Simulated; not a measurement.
# A two-dimensional sheet of SiSnCl₂ of the chair type: a line through a two-coordinate scan

One line of a two-coordinate grid on a two-dimensional sheet of SiSnCl₂ of the chair type (4 atoms in the cell): lattice constant a of the sheet (both vectors scaled alike) is varied, at thickness: height of Cl3 above Cl4, all heights scaled alike = 4.786 Å.

Computed with an electronic-structure code (DFT PBE+D3(BJ), scalar-relativistic, plane waves, PAW, unless a step's input says otherwise).

18 further runs of the same task are left out: 18 set aside as unsound or not needed.

## 1. The structure to begin with

The structure is trigonal, space group P3m1 (No. 156). Conventional cell: a = 4.088 Å, b = 4.088 Å, c = 34.547 Å, α = 90.00°, β = 90.00°, γ = 120.00°. Si (site symmetry 3m) has 1 Cl at 1.93 Å and 3 Sn at 2.46 Å as nearest neighbours. Around Sn (site symmetry 3m) lie 1 Cl at 2.17 Å and 3 Si at 2.46 Å. Cl (site symmetry 3m) has 1 Si at 1.93 Å as nearest neighbours. Around Cl (site symmetry 3m) lie 1 Sn at 2.17 Å.

Structure file:

```cif
data_structure
_symmetry_space_group_name_H-M 'P3m1'
_symmetry_Int_Tables_number 156
_cell_length_a 4.0880
_cell_length_b 4.0880
_cell_length_c 34.5467
_cell_angle_alpha 90.000
_cell_angle_beta 90.000
_cell_angle_gamma 120.000
_cell_volume 499.99
loop_
_atom_site_label
_atom_site_type_symbol
_atom_site_symmetry_multiplicity
_atom_site_Wyckoff_symbol
_atom_site_fract_x
_atom_site_fract_y
_atom_site_fract_z
_atom_site_occupancy
Si1 Si 1 b 0.33333 0.66667 0.47269 1
Sn1 Sn 1 c 0.66667 0.33333 0.45270 1
Cl1 Cl 1 b 0.33333 0.66667 0.52851 1
Cl2 Cl 1 c 0.66667 0.33333 0.38998 1
```

This is the geometry of the first run shown, built on a cell relaxed beforehand with the same method.

## 2. Plan of the line

Atoms count from 1 in the order of the input.

The lattice constant and the thickness of a sheet are varied, nothing relaxed.

First coordinate, lattice constant a of the sheet (both vectors scaled alike): 7 values from 4.088 to 4.610 Å. Second coordinate, thickness: height of Cl3 above Cl4, all heights scaled alike: 7 values from 4.786 to 5.595 Å.

Nothing else is relaxed. Points are written as (first, second).

## 3. The run at (4.088 Å, 4.786 Å)

Along c the cell is not periodic, so the sheet has no images above or below.

input.yaml

```yaml
crystal:
  lattice:
    - [4.088, 0.0, 0.0]
    - [-2.044, 3.5403118507, 0.0]
    - [0.0, 0.0, 34.5466666624]
  atoms:
    - { symbol: Si, position: [0.3333333333, 0.6666666667, 0.4726917795] }
    - { symbol: Sn, position: [0.6666666667, 0.3333333333, 0.4526979833] }
    - { symbol: Cl, position: [0.3333333333, 0.6666666667, 0.5285130137] }
    - { symbol: Cl, position: [0.6666666667, 0.3333333333, 0.3899757694] }
  periodic: [true, true, false]
basis:
  ecutwfc: 420
kpoints:
  mp_grid: { grid: [9, 9, 1] }
hamiltonian:
  xc: pbe
  dispersion: d3bj
scf:
  occupations: { method: gaussian, width: 0.02 }
output:
  forces: true
  stress: true
  eigenvalues: true
```

Started as:

```sh
$ dft run input.yaml --threads 1 --pin off --max-ram 3072MiB --backend cpu --events-out ev --progress --plain --runs-dir out
```

The log of the run, shortened:

```text
Warning: RAYON_NUM_THREADS=1 ignored (pool sized by the plan → 1); use --threads N
[...]
Pseudopotentials: kind: paw
Pseudopotential: Si, paw, valence charge 4, recommended cutoff 420 eV (normal), Si.paw
Pseudopotential: Sn, paw, valence charge 14, recommended cutoff 420 eV (normal), Sn.paw
Pseudopotential: Cl, paw, valence charge 7, recommended cutoff 420 eV (normal), Cl.paw
Functional definition: PBE
[...]
Crystal: 4 atoms, lattice volume = 499.987 Å³
Basis set: ecut = 420 eV, 9703 PW (Γ), exchange–correlation on 60×60×480 points (8 copies of the dense FFT grid, shifted against one another)
Bands: 20, of which v1, the nominal top of the filled ones, is band 16 counted from 1 (15 counted from 0)
Symmetry: 6 space group operations
Space group: P3m1 (ITA 156), of the structure as read, at distance tolerance 7.9e-5 Å
k-points: 12 of 81 (time reversal used)
[...]
SCF iter   1: F=—  HF=-8820.949901 eV  |F-HF|=—  |Δ(HF+E_count)|=         —  Δρ=1.23e-3  dr2=3.58e-2  ethr=1.77e-3  ⟨swp⟩=18.2  Hψ=2552  notcnv=0
[...]
SCF iter   8: F=-8820.943627 eV  HF=-8820.943627 eV  |F-HF|=1.01e-8  |Δ(HF+E_count)|=   1.56e-7  Δρ=1.24e-6  dr2=1.05e-8  ethr=3.13e-10  ⟨swp⟩=12.2  Hψ=1455  notcnv=0
[...]
SCF converged after 8 iterations
Free energy (F): -8820.943627 eV
[...]
E sigma→0 (E₀):  -8820.943627 eV
Fermi energy:    -4.943714 eV
[...]
--- Forces (eV/Å), atoms counted from 1 ---
  atom   1  Si    -0.00000000     0.00000000    -2.23229809
  atom   2  Sn     0.00000000    -0.00000000     2.03796764
  atom   3  Cl     0.00000000    -0.00000000     4.02634461
  atom   4  Cl    -0.00000000     0.00000000    -3.83198750
[...]
--- 2D stress c σ (N/m, compression-positive) ---
        5.397074       0.000000       0.000000
        0.000000       5.397074       0.000000
        0.000000       0.000000       0.000000
  P = ½ c Tr σ = 5.3971 N/m
--- Band table (eV; the first three rows and the last of 12) ---
  k-point 0: bands = ["-27.0242", "-26.7298", "-26.7298", "-26.6691", "-26.6691", "-22.4113", "-20.8162", "-15.8249", "-11.9332", "-9.4314", "-9.4231", "-9.4231", "-8.0294", "-8.0294", "-5.3308", "-5.3308", "-4.5570", "-2.3278", "-1.9277", "-1.9277"]
[...]
  ° read free of the cell's end (the report's vacuum.weakly_bound_levels)
```

It took 15 s on 1 thread of Arm Neoverse V1, shared host; peak memory 0.56 GiB.

This gives gap on the mesh 0.77 eV; ionisation potential 4.77 eV (top face), 5.89 eV (bottom face); electron affinity 3.99 eV (top face), 5.12 eV (bottom face).

## 4. The run at (4.175 Å, 4.786 Å)

Edit input.yaml of step 3 so:

```diff
@@ -2,4 +2,4 @@
   lattice:
-    - [4.088, 0.0, 0.0]
-    - [-2.044, 3.5403118507, 0.0]
+    - [4.175, 0.0, 0.0]
+    - [-2.0875, 3.6156560608, 0.0]
     - [0.0, 0.0, 34.5466666624]
```

Started as:

```sh
$ dft run input.yaml --threads 1 --pin off --max-ram 3072MiB --backend cpu --events-out ev --progress --plain --runs-dir out
```

The log of the run, shortened:

```text
[...]
SCF converged after 7 iterations
Free energy (F): -8821.110674 eV
[...]
E sigma→0 (E₀):  -8821.110674 eV
Fermi energy:    -5.027439 eV
[...]
--- Forces (eV/Å), atoms counted from 1 ---
  atom   1  Si    -0.00000000     0.00000000    -2.57511506
  atom   2  Sn     0.00000000    -0.00000000     2.39692889
  atom   3  Cl     0.00000000    -0.00000000     4.00460951
  atom   4  Cl    -0.00000000     0.00000000    -3.82630793
[...]
--- 2D stress c σ (N/m, compression-positive) ---
        3.288952       0.000000       0.000000
       -0.000000       3.288952       0.000000
        0.000000       0.000000       0.000000
  P = ½ c Tr σ = 3.2890 N/m
--- Band table (eV; the first three rows and the last of 12) ---
  k-point 0: bands = ["-26.9994", "-26.6994", "-26.6994", "-26.6425", "-26.6425", "-22.3732", "-20.7864", "-15.5843", "-11.8993", "-9.4713", "-9.4713", "-9.4068", "-8.0948", "-8.0948", "-5.3854", "-5.3854", "-4.6698", "-2.5147", "-2.0160", "-2.0160"]
[...]
  ° read free of the cell's end (the report's vacuum.weakly_bound_levels)
```

Wall time 15 s (1 thread of Arm Neoverse V1, shared host); peak memory 0.57 GiB.

From the log: gap on the mesh 0.72 eV; ionisation potential 4.83 eV (top face), 5.94 eV (bottom face); electron affinity 4.11 eV (top face), 5.23 eV (bottom face).

## 5. Grid point (4.262 Å, 4.786 Å)

Edit input.yaml of step 4 so:

```diff
@@ -2,4 +2,4 @@
   lattice:
-    - [4.175, 0.0, 0.0]
-    - [-2.0875, 3.6156560608, 0.0]
+    - [4.262, 0.0, 0.0]
+    - [-2.131, 3.6910002709, 0.0]
     - [0.0, 0.0, 34.5466666624]
```

Started as:

```sh
$ dft run input.yaml --threads 1 --pin off --max-ram 3072MiB --backend cpu --events-out ev --progress --plain --runs-dir out
```

The log of the run, shortened:

```text
[...]
SCF converged after 7 iterations
Free energy (F): -8821.206590 eV
[...]
E sigma→0 (E₀):  -8821.206590 eV
Fermi energy:    -5.116629 eV
[...]
--- Forces (eV/Å), atoms counted from 1 ---
  atom   1  Si    -0.00000000    -0.00000000    -2.85039076
  atom   2  Sn     0.00000000     0.00000000     2.69132112
  atom   3  Cl     0.00000000     0.00000000     3.97898799
  atom   4  Cl    -0.00000000     0.00000000    -3.81984310
[...]
--- 2D stress c σ (N/m, compression-positive) ---
        1.618210       0.000000       0.000000
       -0.000000       1.618210       0.000000
        0.000000       0.000000       0.000000
  P = ½ c Tr σ = 1.6182 N/m
--- Band table (eV; the first three rows and the last of 12) ---
  k-point 0: bands = ["-26.9751", "-26.6725", "-26.6725", "-26.6165", "-26.6165", "-22.3375", "-20.7604", "-15.3524", "-11.8704", "-9.5079", "-9.5079", "-9.3816", "-8.1496", "-8.1496", "-5.4198", "-5.4198", "-4.8139", "-2.6478", "-2.0903", "-2.0902"]
[...]
```

Wall time 16 s (1 thread of Arm Neoverse V1, shared host); peak memory 0.57 GiB.

Read from this run: gap on the mesh 0.61 eV (a mesh can miss band crossings, so it may be none).

## 6. Grid point (4.349 Å, 4.786 Å)

Edit input.yaml of step 5 so:

```diff
@@ -2,4 +2,4 @@
   lattice:
-    - [4.262, 0.0, 0.0]
-    - [-2.131, 3.6910002709, 0.0]
+    - [4.349, 0.0, 0.0]
+    - [-2.1745, 3.7663444811, 0.0]
     - [0.0, 0.0, 34.5466666624]
```

Started as:

```sh
$ dft run input.yaml --threads 1 --pin off --max-ram 3072MiB --backend cpu --events-out ev --progress --plain --runs-dir out
```

The log of the run, shortened:

```text
Warning: RAYON_NUM_THREADS=1 ignored (pool sized by the plan → 1); use --threads N
[...]
[... 5 set-up lines as earlier in the session ...]
[...]
Crystal: 4 atoms, lattice volume = 565.869 Å³
Basis set: ecut = 420 eV, 11125 PW (Γ), exchange–correlation on 60×60×480 points (8 copies of the dense FFT grid, shifted against one another)
Bands: 20, of which v1, the nominal top of the filled ones, is band 16 counted from 1 (15 counted from 0)
[... 1 set-up line as earlier in the session ...]
Space group: P3m1 (ITA 156), of the structure as read, at distance tolerance 8.3e-5 Å
k-points: 12 of 81 (time reversal used)
[...]
SCF iter   1: F=—  HF=-8821.251743 eV  |F-HF|=—  |Δ(HF+E_count)|=         —  Δρ=1.16e-3  dr2=3.59e-2  ethr=1.77e-3  ⟨swp⟩=16.9  Hψ=2295  notcnv=0
[...]
SCF iter   7: F=-8821.244472 eV  HF=-8821.244472 eV  |F-HF|=1.48e-7  |Δ(HF+E_count)|=   1.92e-7  Δρ=3.30e-6  dr2=5.25e-8  ethr=3.13e-10  ⟨swp⟩=10.0  Hψ=1639  notcnv=0
[...]
SCF converged after 7 iterations
Free energy (F): -8821.244472 eV
[...]
E sigma→0 (E₀):  -8821.244472 eV
Fermi energy:    -5.208839 eV
[...]
--- Forces (eV/Å), atoms counted from 1 ---
  atom   1  Si    -0.00000000    -0.00000000    -3.06989889
  atom   2  Sn     0.00000000     0.00000000     2.93270175
  atom   3  Cl     0.00000000     0.00000000     3.95045541
  atom   4  Cl    -0.00000000    -0.00000000    -3.81319399
[...]
--- 2D stress c σ (N/m, compression-positive) ---
        0.313440       0.000000       0.000000
        0.000000       0.313440       0.000000
        0.000000       0.000000       0.000000
  P = ½ c Tr σ = 0.3134 N/m
--- Band table (eV; the first three rows and the last of 12) ---
[... band rows left out ...]
[...]
```

Run time: 17 s. Hardware: 1 thread of Arm Neoverse V1, shared host; peak memory 0.58 GiB.

Read from this run: gap on the mesh 0.46 eV (a mesh can miss band crossings, so it may be none).

## 7. Grid point (4.436 Å, 4.786 Å)

Edit input.yaml of step 6 so:

```diff
@@ -2,4 +2,4 @@
   lattice:
-    - [4.349, 0.0, 0.0]
-    - [-2.1745, 3.7663444811, 0.0]
+    - [4.436, 0.0, 0.0]
+    - [-2.218, 3.8416886912, 0.0]
     - [0.0, 0.0, 34.5466666624]
```

Started as:

```sh
$ dft run input.yaml --threads 1 --pin off --max-ram 3072MiB --backend cpu --events-out ev --progress --plain --runs-dir out
```

The log of the run, shortened:

```text
[...]
SCF converged after 7 iterations
Free energy (F): -8821.235808 eV
[...]
E sigma→0 (E₀):  -8821.235808 eV
Fermi energy:    -5.299992 eV
[...]
--- Forces (eV/Å), atoms counted from 1 ---
  atom   1  Si    -0.00000000    -0.00000000    -3.24235273
  atom   2  Sn     0.00000000     0.00000000     3.12951847
  atom   3  Cl     0.00000000     0.00000000     3.91976620
  atom   4  Cl     0.00000000     0.00000000    -3.80700682
[...]
--- 2D stress c σ (N/m, compression-positive) ---
       -0.681570       0.000000       0.000000
        0.000000      -0.681570       0.000000
        0.000000       0.000000       0.000000
  P = ½ c Tr σ = -0.6816 N/m
--- Band table (eV; the first three rows and the last of 12) ---
  k-point 0: bands = ["-26.9265", "-26.6230", "-26.6230", "-26.5669", "-26.5669", "-22.2736", "-20.7176", "-14.9180", "-11.8263", "-9.5545", "-9.5545", "-9.3285", "-8.2336", "-8.2336", "-5.4394", "-5.4394", "-5.1616", "-2.7767", "-2.2042", "-2.2042"]
[...]
```

It took 18 s on 1 thread of Arm Neoverse V1, shared host; peak memory 0.59 GiB.

From the log: gap on the mesh 0.28 eV (a mesh can miss band crossings, so it may be none).

## 8. The run at (4.523 Å, 4.786 Å)

Edit input.yaml of step 7 so:

```diff
@@ -2,4 +2,4 @@
   lattice:
-    - [4.436, 0.0, 0.0]
-    - [-2.218, 3.8416886912, 0.0]
+    - [4.523, 0.0, 0.0]
+    - [-2.2615, 3.9170329013, 0.0]
     - [0.0, 0.0, 34.5466666624]
```

Started as:

```sh
$ dft run input.yaml --threads 1 --pin off --max-ram 3072MiB --backend cpu --events-out ev --progress --plain --runs-dir out
```

The log of the run, shortened:

```text
Warning: RAYON_NUM_THREADS=1 ignored (pool sized by the plan → 1); use --threads N
[...]
[... 5 set-up lines as earlier in the session ...]
[...]
Crystal: 4 atoms, lattice volume = 612.054 Å³
Basis set: ecut = 420 eV, 11965 PW (Γ), exchange–correlation on 64×64×480 points (8 copies of the dense FFT grid, shifted against one another)
Bands: 20, of which v1, the nominal top of the filled ones, is band 16 counted from 1 (15 counted from 0)
[... 1 set-up line as earlier in the session ...]
Space group: P3m1 (ITA 156), of the structure as read, at distance tolerance 8.5e-5 Å
k-points: 12 of 81 (time reversal used)
[...]
SCF iter   1: F=—  HF=-8821.197278 eV  |F-HF|=—  |Δ(HF+E_count)|=         —  Δρ=1.10e-3  dr2=3.01e-2  ethr=1.77e-3  ⟨swp⟩=14.8  Hψ=2257  notcnv=0
[...]
SCF iter   8: F=-8821.190880 eV  HF=-8821.190880 eV  |F-HF|=1.03e-9  |Δ(HF+E_count)|=   8.33e-8  Δρ=1.87e-6  dr2=2.65e-8  ethr=3.13e-10  ⟨swp⟩=11.1  Hψ=1522  notcnv=0
[...]
SCF converged after 8 iterations
Free energy (F): -8821.190880 eV
[...]
E sigma→0 (E₀):  -8821.190878 eV
Entropy (-TS):   -0.000005 eV (-0.001 meV/atom)
Fermi energy:    -5.386051 eV
[...]
--- Forces (eV/Å), atoms counted from 1 ---
  atom   1  Si     0.00000000    -0.00000000    -3.37298658
  atom   2  Sn     0.00000000     0.00000000     3.28600253
  atom   3  Cl     0.00000000     0.00000000     3.88856814
  atom   4  Cl     0.00000000     0.00000000    -3.80160315
[...]
--- 2D stress c σ (N/m, compression-positive) ---
       -1.404041       0.000000       0.000000
        0.000000      -1.404041       0.000000
        0.000000       0.000000       0.000000
  P = ½ c Tr σ = -1.4040 N/m
--- Band table (eV; the first three rows and the last of 12) ---
[... band rows left out ...]
[...]
```

It took 17 s on 1 thread of Arm Neoverse V1, shared host; peak memory 0.61 GiB.

This gives gap on the mesh 0.08 eV (a mesh can miss band crossings, so it may be none).

## 9. Point (4.610 Å, 4.786 Å)

Edit input.yaml of step 8 so:

```diff
@@ -2,4 +2,4 @@
   lattice:
-    - [4.523, 0.0, 0.0]
-    - [-2.2615, 3.9170329013, 0.0]
+    - [4.61, 0.0, 0.0]
+    - [-2.305, 3.9923771114, 0.0]
     - [0.0, 0.0, 34.5466666624]
```

Started as:

```sh
$ dft run input.yaml --threads 1 --pin off --max-ram 3072MiB --backend cpu --events-out ev --progress --plain --runs-dir out
```

The log of the run, shortened:

```text
[...]
SCF converged after 6 iterations
Free energy (F): -8821.122733 eV
[...]
E sigma→0 (E₀):  -8821.122593 eV
Entropy (-TS):   -0.000279 eV (-0.070 meV/atom)
Fermi energy:    -5.405894 eV
[...]
--- Forces (eV/Å), atoms counted from 1 ---
  atom   1  Si    -0.00000000    -0.00000000    -3.48031446
  atom   2  Sn     0.00000000     0.00000000     3.42661549
  atom   3  Cl     0.00000000     0.00000000     3.84753343
  atom   4  Cl    -0.00000000    -0.00000000    -3.79395240
[...]
--- 2D stress c σ (N/m, compression-positive) ---
       -1.749722       0.000000       0.000000
        0.000000      -1.749722       0.000000
        0.000000       0.000000       0.000000
  P = ½ c Tr σ = -1.7497 N/m
--- Band table (eV; the first three rows and the last of 12) ---
  k-point 0: bands = ["-26.8625", "-26.5617", "-26.5617", "-26.5116", "-26.5116", "-22.2231", "-20.6848", "-14.5223", "-11.7989", "-9.5780", "-9.5780", "-9.2677", "-8.2924", "-8.2924", "-5.5128", "-5.4059", "-5.4059", "-2.7842", "-2.2799", "-2.2799"]
[...]
```

It took 17 s on 1 thread of Arm Neoverse V1, shared host; peak memory 0.62 GiB.

This gives work function 4.89 eV (top face), 5.93 eV (bottom face).

## 10. What came out

```
lattice constant a of the sheet (both vectors scaled alike) (Å)  step  energy (meV/atom)  slope (meV/atom per Å)  band gap on the k-mesh (eV)
                                                          4.088     3                 75                    −596                         0.77
                                                          4.175     4                 33                    −371                         0.72
                                                          4.262     5                  9                    −186                         0.61
                                                          4.349     6                  0                     −37                         0.46
                                                          4.436     7                2.2                      82                         0.28
                                                          4.523     8                 13                     172                         0.08
                                                          4.610     9                 30                     218                         0.00
```

Energies count from the lowest point of the line. Slopes come from the forces (and the stress, where the cell changes), not from differences of energies.

In words: Along the line the energy is lowest at 4.349 Å. Energies and slopes round the minimum, fitted together, put the minimum at 4.3738 Å, with a curvature of about 1400 meV/atom per Å². The highest point computed, at 4.088 Å, lies 75 meV/atom above the lowest. The gap on the mesh reads zero on part of the line; semilocal functionals close small gaps early. This is one cut through a surface in two coordinates; the map's lowest point lies off it. The gap on the mesh closes on part of the grid.
